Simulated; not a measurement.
# CH5BO2: the cost of one run

Program: an electronic-structure code through its Python package. Level of theory: r2SCAN0/def2-SVPD. These are calculated values, not measurements.

### Step 1. Starting point

Bond lengths: C1–O2 1.423 Å, O2–B3 1.451 Å, B3–O4 1.471 Å, C1–H5 1.073 Å, C1–H6 1.124 Å, C1–H7 1.152 Å, B3–H8 1.192 Å, O4–H9 0.943 Å. Angles: C1–O2–B3 107.1°, O2–C1–H5 114.3°, O2–C1–H6 111.2°, O2–C1–H7 105.8°, H5–C1–H6 115.9°, H5–C1–H7 105.9°, H6–C1–H7 102.3°, O2–B3–O4 121.4°, O2–B3–H8 120.6°, O4–B3–H8 117.6°, B3–O4–H9 112.5°.

The script holds or builds the structure itself.

### Step 2. The script

The input, ch5bo2.py:

```python
"""Vertical ionisation energy and electron affinity of CH5BO2."""

import dft as az
from ase import Atoms


def single_point(molecule, charge=0, unpaired=0):
    calc = (
        molecule.calculation()
        .basis(gaussian="def2-SVPD")
        .functional("r2scan0")
    )
    if charge:
        calc = calc.charge(charge)
    if unpaired:
        calc = calc.spin("collinear", total=unpaired)
    return calc.run(threads=1).report["free_energy_ev"]


def main() -> None:
    atoms = Atoms(["C", "O", "B", "O", "H", "H", "H", "H", "H"], positions=[
        [0.2276, 0.7104, -0.9418],
        [-0.9221, -0.023, -0.536],
        [-0.4924, -0.9568, 0.4887],
        [-0.4656, -0.5766, 1.9094],
        [0.9818, 0.1182, -1.4242],
        [0.5868, 1.3898, -0.1221],
        [-0.1412, 1.4586, -1.7364],
        [-0.027, -2.0127, 0.1903],
        [0.3406, -0.1542, 2.155],
    ])
    molecule = az.Crystal.molecule_from_ase(atoms)

    # total-energy differences at one geometry
    parent = single_point(molecule, 0, 0)
    cation = single_point(molecule, 1, 1)
    print(f"E(N)   = {parent:.5f} eV")
    print(f"E(N-1) = {cation:.5f} eV  (1 unpaired)")
    print(f"vertical ionisation energy {cation - parent:.3f} eV")
    anion = single_point(molecule, -1, 1)
    print(f"E(N+1) = {anion:.5f} eV  (1 unpaired)")
    print(f"vertical electron affinity {parent - anion:.3f} eV" + ("" if anion < parent else " (unbound in this basis)"))
    print(f"fundamental gap IP - EA = {cation + anion - 2 * parent:.3f} eV")


if __name__ == "__main__":
    main()
```

### Step 3. The input behind the calls

The package turns the script's settings into the engine's input (first run):

```yaml
crystal:
  periodic: [false, false, false]
  atoms:
    - { symbol: C, position_ang: [0.2276, 0.7104, -0.9418] }
    - { symbol: O, position_ang: [-0.9221, -0.023, -0.536] }
    - { symbol: B, position_ang: [-0.4924, -0.9568, 0.4887] }
    - { symbol: O, position_ang: [-0.4656, -0.5766, 1.9094] }
    - { symbol: H, position_ang: [0.9818, 0.1182, -1.4242] }
    - { symbol: H, position_ang: [0.5868, 1.3898, -0.1221] }
    - { symbol: H, position_ang: [-0.1412, 1.4586, -1.7364] }
    - { symbol: H, position_ang: [-0.027, -2.0127, 0.1903] }
    - { symbol: H, position_ang: [0.3406, -0.1542, 2.155] }
basis:
  gaussian:
    orbitals: def2-SVPD
hamiltonian:
  xc: r2scan0
```

### Step 4. Launch

The run is started by

```
> python ch5bo2.py
```

Q: Estimate wall time and peak memory on 1 thread of Arm Neoverse V1, shared host.

About 50 s, with a peak of 0.4 GiB.
